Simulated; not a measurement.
Born–Oppenheimer molecular dynamics of a periodic cell of 23 atoms, Lu₆H₁₇ (host LuH3, host structure P-3c1, one H atom removed). It starts from an unrelaxed structure (largest force component 0.67 eV/Å).

The calculation used DFT PBE-D3(BJ), scalar-relativistic, plane waves, PAW. Settings: accuracy low, cutoff 420 eV, k mesh 2x2x2, fermi-dirac smearing 0.05 eV, no spin polarisation.

- ensemble: NVT, Langevin thermostat
- time step: 0.5 fs
- steps asked: 200
- set temperature: 700 K
- friction: 1 /fs
- seed: 388490

Frames 5 fs apart, positions in Å, forces in eV/Å.

Velocities at 5.0 fs (Å/ps):

```
Lu -2.55 0.25 -0.06
Lu 0.48 1.41 -1.50
Lu 1.53 -0.94 -2.31
Lu -0.98 0.24 0.92
Lu -0.93 1.59 -0.07
Lu -0.12 1.96 0.05
H -28.76 22.13 8.75
H -0.98 15.91 -19.47
H 17.21 -21.72 -0.97
H 50.95 3.84 -18.80
H -12.95 4.72 20.30
H -6.50 -36.01 -24.50
H 11.41 -56.45 44.41
H -23.85 -5.08 -4.16
H -3.61 -21.16 -20.33
H 20.09 -16.86 -39.78
H 16.55 4.35 -7.08
H 25.15 -4.58 -14.31
H 1.84 -5.63 21.52
H -34.19 21.43 25.36
H -9.37 4.37 10.52
H -33.68 -0.60 -2.95
H 18.52 36.00 -22.64
```

```xyz
23
Lattice="6.0948 0.0000 0.0000 -3.0474 5.2783 0.0000 0.0000 0.0000 6.3777" Properties=species:S:1:pos:R:3:forces:R:3 time_fs=5.0 energy_less_start_eV=0.339 T=524
Lu 4.036 -0.007 1.598 0.47 0.39 0.33
Lu 1.036 1.775 1.588 -0.40 0.38 0.11
Lu -2.012 3.494 1.590 -0.26 -0.09 0.10
Lu 2.022 3.498 4.785 0.16 -0.86 0.04
Lu -1.022 1.786 4.783 -0.19 -0.50 -0.18
Lu 2.055 0.007 4.782 -0.67 -0.24 -0.25
H -0.950 4.942 2.555 0.09 0.41 0.46
H 1.917 3.707 2.738 -0.25 -0.26 -0.65
H -0.849 1.819 2.691 -0.06 0.09 -0.53
H 0.939 1.863 5.691 -0.04 -0.26 0.47
H -1.956 3.642 5.805 0.06 -0.27 -0.06
H 3.984 0.093 3.765 0.19 0.08 0.33
H 1.169 1.607 3.722 0.04 0.16 -0.08
H 3.774 3.334 3.738 0.58 -0.02 -0.09
H 2.128 3.406 0.571 -0.14 0.39 0.03
H 4.880 1.690 0.488 0.05 -0.22 0.29
H 2.083 0.213 0.561 0.25 -0.21 -0.17
H 0.030 0.007 1.640 -0.12 -0.04 -0.11
H -0.023 -0.116 4.845 0.11 0.96 0.05
H 3.029 1.772 1.985 0.13 -0.13 0.00
H 3.058 1.713 5.162 0.02 0.14 0.10
H 0.009 3.401 4.493 -0.02 0.89 0.00
H -0.007 3.620 1.239 0.02 -0.81 -0.19
23
Lattice="6.0948 0.0000 0.0000 -3.0474 5.2783 0.0000 0.0000 0.0000 6.3777" Properties=species:S:1:pos:R:3:forces:R:3 time_fs=10.0 energy_less_start_eV=0.737 T=741
Lu 4.032 -0.010 1.597 0.47 1.07 0.26
Lu 1.030 1.772 1.594 -0.07 0.31 0.00
Lu -2.014 3.498 1.581 0.35 0.18 0.20
Lu 2.018 3.497 4.790 0.00 -0.53 -0.53
Lu -1.019 1.790 4.783 0.03 -0.22 -0.09
Lu 2.051 0.013 4.776 -0.63 0.05 0.20
H -0.951 5.001 2.636 0.06 0.10 -0.03
H 1.823 3.795 2.648 0.17 -0.86 0.09
H -0.810 1.712 2.745 -0.13 0.26 -0.85
H 1.003 1.942 5.674 -0.42 -0.55 0.57
H -2.040 3.611 5.743 0.35 -0.17 0.17
H 4.029 0.126 3.851 0.04 -0.06 0.07
H 1.162 1.453 3.686 -0.06 0.78 -0.10
H 3.761 3.323 3.788 0.62 -0.04 -0.51
H 2.279 3.371 0.488 -0.62 0.35 0.37
H 4.826 1.648 0.462 0.22 -0.12 0.37
H 1.954 0.167 0.584 0.56 -0.16 -0.21
H 0.087 -0.032 1.594 -0.55 0.26 -0.04
H 0.004 -0.143 4.787 -0.01 1.10 0.16
H 3.083 1.830 1.968 -0.32 -0.56 0.03
H 3.092 1.740 5.151 -0.24 -0.06 0.09
H -0.093 3.537 4.485 0.54 -0.10 -0.01
H 0.046 3.632 1.224 -0.37 -1.02 -0.23
23
Lattice="6.0948 0.0000 0.0000 -3.0474 5.2783 0.0000 0.0000 0.0000 6.3777" Properties=species:S:1:pos:R:3:forces:R:3 time_fs=15.0 energy_less_start_eV=0.718 T=675
Lu 4.031 -0.010 1.593 0.14 1.00 0.26
Lu 1.030 1.770 1.598 -0.12 0.22 -0.17
Lu -2.007 3.501 1.586 -0.10 0.19 0.25
Lu 2.010 3.497 4.798 0.32 -0.75 -0.82
Lu -1.016 1.792 4.778 0.54 -0.21 -0.14
Lu 2.054 0.005 4.781 -0.45 0.09 0.20
H -0.942 5.157 2.656 -0.05 -0.28 -0.29
H 1.735 3.756 2.611 0.37 -0.84 0.31
H -0.770 1.725 2.687 -0.37 0.20 -0.47
H 0.983 1.889 5.734 -0.27 -0.31 0.27
H -1.895 3.603 5.731 -0.07 -0.24 0.35
H 4.108 0.152 3.880 -0.23 -0.27 -0.05
H 1.207 1.436 3.682 -0.22 0.94 -0.02
H 3.934 3.384 3.814 -0.06 0.02 -0.46
H 2.276 3.325 0.479 -0.54 0.40 0.38
H 4.833 1.587 0.449 0.10 0.05 0.35
H 2.006 0.099 0.580 0.43 0.14 -0.11
H 0.084 -0.013 1.497 -0.54 0.01 0.08
H 0.006 -0.146 4.763 0.06 1.00 0.20
H 2.982 1.856 2.021 0.43 -0.50 -0.03
H 3.152 1.728 5.132 -0.66 0.05 0.11
H -0.107 3.540 4.441 0.76 -0.15 0.01
H -0.077 3.627 1.243 0.55 -0.78 -0.21
23
Lattice="6.0948 0.0000 0.0000 -3.0474 5.2783 0.0000 0.0000 0.0000 6.3777" Properties=species:S:1:pos:R:3:forces:R:3 time_fs=20.0 energy_less_start_eV=0.780 T=1041
Lu 4.026 -0.019 1.595 0.25 0.83 0.16
Lu 1.030 1.764 1.601 0.02 0.21 -0.44
Lu -2.001 3.494 1.593 -0.04 0.37 0.16
Lu 2.010 3.494 4.801 0.37 -0.46 -0.60
Lu -1.018 1.794 4.775 0.70 -0.33 -0.49
Lu 2.053 0.011 4.785 -0.41 0.70 0.16
H -0.841 5.113 2.796 -0.34 -0.23 -1.11
H 1.823 3.763 2.595 0.29 -0.71 0.32
H -0.804 1.652 2.543 -0.42 0.34 0.22
H 0.967 1.811 5.780 -0.18 0.02 -0.02
H -1.992 3.590 5.713 0.17 -0.19 0.42
H 4.088 0.059 3.755 0.00 0.22 0.47
H 1.213 1.670 3.642 0.01 0.13 0.58
H 3.933 3.348 3.829 -0.06 0.12 -0.56
H 2.207 3.303 0.561 -0.37 0.54 -0.06
H 4.786 1.533 0.433 0.14 0.21 0.16
H 2.002 0.106 0.514 0.52 0.06 0.41
H 0.096 -0.013 1.466 -0.54 -0.07 0.06
H 0.080 -0.091 4.832 -0.67 0.54 -0.03
H 2.973 1.931 1.986 0.39 -0.99 0.10
H 3.183 1.750 5.095 -0.96 -0.14 0.15
H -0.146 3.587 4.409 0.91 -0.60 0.15
H -0.026 3.563 1.262 0.21 -0.56 -0.20
23
Lattice="6.0948 0.0000 0.0000 -3.0474 5.2783 0.0000 0.0000 0.0000 6.3777" Properties=species:S:1:pos:R:3:forces:R:3 time_fs=25.0 energy_less_start_eV=1.030 T=813
Lu 4.024 -0.019 1.596 0.02 1.05 0.21
Lu 1.031 1.768 1.604 0.09 -0.13 -0.41
Lu -1.990 3.489 1.592 -0.08 0.62 0.09
Lu 2.011 3.497 4.792 0.52 -0.63 -0.91
Lu -1.020 1.796 4.777 0.99 -0.15 -0.58
Lu 2.062 0.015 4.790 -0.82 0.43 0.18
H -0.943 5.095 2.892 -0.14 -0.30 -2.07
H 1.814 3.794 2.616 0.39 -0.71 0.19
H -0.827 1.722 2.605 -0.21 0.21 -0.15
H 1.014 1.849 5.689 -0.29 -0.19 0.37
H -2.027 3.611 5.726 0.31 -0.24 0.39
H 3.975 0.156 3.721 0.27 -0.05 0.48
H 1.238 1.701 3.633 0.00 0.05 0.55
H 3.941 3.379 3.822 -0.07 0.06 -0.49
H 2.163 3.362 0.445 -0.17 0.35 0.73
H 4.823 1.499 0.422 0.09 0.37 0.29
H 2.017 0.142 0.429 0.48 -0.04 1.05
H -0.026 0.021 1.436 0.24 -0.26 0.10
H -0.051 -0.047 4.903 0.15 0.45 -0.06
H 2.975 1.935 2.126 0.32 -0.86 -0.23
H 3.253 1.702 5.093 -1.66 0.10 0.29
H -0.072 3.514 4.429 0.45 0.13 0.18
H 0.127 3.520 1.290 -0.86 -0.27 -0.20
23
Lattice="6.0948 0.0000 0.0000 -3.0474 5.2783 0.0000 0.0000 0.0000 6.3777" Properties=species:S:1:pos:R:3:forces:R:3 time_fs=30.0 energy_less_start_eV=0.936 T=778
Lu 4.018 -0.020 1.597 0.22 0.82 0.43
Lu 1.028 1.767 1.607 -0.10 -0.20 -0.28
Lu -1.995 3.494 1.585 -0.13 0.30 0.10
Lu 2.009 3.502 4.792 0.29 -0.97 -0.46
Lu -1.029 1.794 4.779 0.43 -0.65 -0.18
Lu 2.059 0.023 4.788 -0.89 0.29 0.14
H -1.075 5.017 2.825 0.06 0.00 -1.35
H 1.773 3.709 2.654 0.34 -0.27 -0.05
H -0.845 1.597 2.583 -0.12 0.40 0.04
H 0.977 1.753 5.720 -0.19 0.14 0.28
H -2.107 3.557 5.779 0.50 -0.05 0.10
H 3.936 0.140 3.725 0.28 -0.04 0.44
H 1.256 1.698 3.706 -0.07 0.12 0.12
H 3.999 3.281 3.814 -0.46 0.24 -0.46
H 2.188 3.260 0.492 -0.23 0.52 0.42
H 4.854 1.462 0.453 0.09 0.52 0.04
H 2.065 0.093 0.461 0.36 0.02 0.79
H 0.023 0.041 1.350 -0.14 -0.57 0.13
H -0.018 -0.051 4.866 -0.07 0.39 -0.13
H 2.917 1.945 2.131 0.74 -0.90 -0.19
H 3.205 1.647 5.260 -0.96 0.26 0.01
H -0.167 3.517 4.477 1.00 0.09 0.16
H 0.146 3.530 1.240 -0.96 -0.47 -0.11
23
Lattice="6.0948 0.0000 0.0000 -3.0474 5.2783 0.0000 0.0000 0.0000 6.3777" Properties=species:S:1:pos:R:3:forces:R:3 time_fs=35.0 energy_less_start_eV=0.889 T=770
Lu 4.023 -0.017 1.598 -0.12 0.59 0.78
Lu 1.030 1.766 1.602 0.53 -0.49 -0.49
Lu -1.999 3.501 1.585 0.10 0.35 0.24
Lu 2.006 3.500 4.804 0.27 -0.84 -0.26
Lu -1.042 1.794 4.780 0.28 -0.63 -0.16
Lu 2.067 0.027 4.782 -1.15 0.18 0.13
H -1.066 5.025 2.756 0.07 0.08 -0.75
H 1.779 3.763 2.651 0.46 -0.51 0.17
H -0.770 1.609 2.486 -0.63 0.39 0.54
H 0.922 1.718 5.669 0.04 0.16 0.53
H -2.106 3.403 5.837 0.44 0.32 -0.02
H 3.926 0.190 3.823 0.36 -0.20 -0.02
H 1.197 1.718 3.657 0.08 0.10 0.40
H 3.905 3.302 3.917 0.06 0.17 -0.85
H 2.274 3.234 0.560 -0.62 0.47 0.01
H 4.787 1.407 0.469 0.29 0.75 -0.44
H 2.104 -0.009 0.529 0.16 0.24 0.21
H -0.050 0.021 1.345 0.39 -0.38 0.07
H 0.015 -0.059 4.749 -0.23 0.34 -0.01
H 3.024 1.914 2.070 0.03 -1.01 -0.05
H 3.129 1.680 5.182 -0.57 0.27 0.11
H -0.117 3.532 4.608 0.71 -0.02 0.04
H 0.154 3.508 1.298 -0.94 -0.30 -0.19
23
Lattice="6.0948 0.0000 0.0000 -3.0474 5.2783 0.0000 0.0000 0.0000 6.3777" Properties=species:S:1:pos:R:3:forces:R:3 time_fs=40.0 energy_less_start_eV=1.107 T=694
Lu 4.020 -0.012 1.598 -0.14 -0.22 1.10
Lu 1.039 1.761 1.605 0.23 -0.65 -0.69
Lu -1.999 3.505 1.588 0.11 -0.03 0.38
Lu 1.998 3.496 4.807 0.64 -0.77 -0.30
Lu -1.042 1.791 4.775 0.62 -0.72 -0.23
Lu 2.063 0.030 4.776 -0.51 -0.13 -0.02
H -1.051 5.000 2.746 0.08 0.16 -0.64
H 1.881 3.743 2.608 0.19 -0.32 0.21
H -0.786 1.674 2.421 -0.68 0.23 0.72
H 0.946 1.698 5.632 -0.02 0.17 0.67
H -1.958 3.512 5.910 0.15 0.01 -0.66
H 3.985 0.078 3.772 0.15 0.14 0.28
H 1.143 1.805 3.640 0.21 -0.22 0.50
H 3.817 3.187 3.776 0.28 0.23 -0.23
H 2.261 3.212 0.635 -0.49 0.52 -0.46
H 4.783 1.325 0.516 0.50 1.25 -1.12
H 2.147 -0.092 0.506 0.11 0.50 0.27
H -0.014 -0.022 1.350 0.15 -0.09 0.06
H 0.035 -0.078 4.655 -0.26 0.41 0.05
H 2.930 1.959 2.101 0.67 -1.15 -0.06
H 3.191 1.693 5.201 -1.12 0.03 0.12
H -0.024 3.451 4.492 0.04 0.57 0.14
H 0.180 3.460 1.204 -0.92 0.08 -0.09
23
Lattice="6.0948 0.0000 0.0000 -3.0474 5.2783 0.0000 0.0000 0.0000 6.3777" Properties=species:S:1:pos:R:3:forces:R:3 time_fs=45.0 energy_less_start_eV=1.157 T=711
Lu 4.023 -0.012 1.606 -0.33 0.52 0.10
Lu 1.033 1.766 1.619 -0.70 -0.45 -0.70
Lu -2.002 3.505 1.589 -0.43 0.13 -0.12
Lu 1.995 3.486 4.807 1.10 -0.17 -0.49
Lu -1.032 1.789 4.769 0.36 -0.18 -0.46
Lu 2.063 0.030 4.778 -0.18 -0.11 -0.37
H -1.176 5.089 2.700 0.33 0.11 -0.44
H 1.899 3.784 2.471 0.35 -0.68 0.78
H -0.924 1.687 2.460 -0.05 0.34 0.49
H 0.902 1.784 5.659 0.13 -0.06 0.53
H -1.936 3.511 5.820 0.07 0.17 -0.17
H 4.105 0.072 3.676 -0.28 0.15 0.75
H 1.152 1.824 3.644 0.21 -0.18 0.54
H 3.797 3.309 3.724 0.41 -0.08 -0.01
H 2.113 3.270 0.614 0.08 0.63 -0.46
H 4.779 1.427 0.509 0.24 0.82 -0.66
H 2.155 0.003 0.468 0.04 0.26 0.49
H -0.065 0.112 1.398 0.34 -0.82 -0.08
H 0.096 0.040 4.590 -0.67 -0.26 0.17
H 2.825 1.974 2.091 1.57 -0.84 0.08
H 3.171 1.709 5.250 -0.84 0.00 -0.08
H 0.056 3.451 4.421 -0.60 0.54 0.15
H 0.188 3.467 1.230 -1.16 0.17 -0.03
```

Of the whole run (100 fs, mean temperature of the second half 677 K): A run of 0.1 ps of so small a system gives no equilibrium averages. The friction is so strong that the motion is overdamped, so the time scale means little. Limits of this set-up: coarse k mesh, odd electron count without spin, low accuracy level.

Run time: 20 min on 2 threads of Arm Neoverse V1 (shared host), peak memory 0.71 GiB.
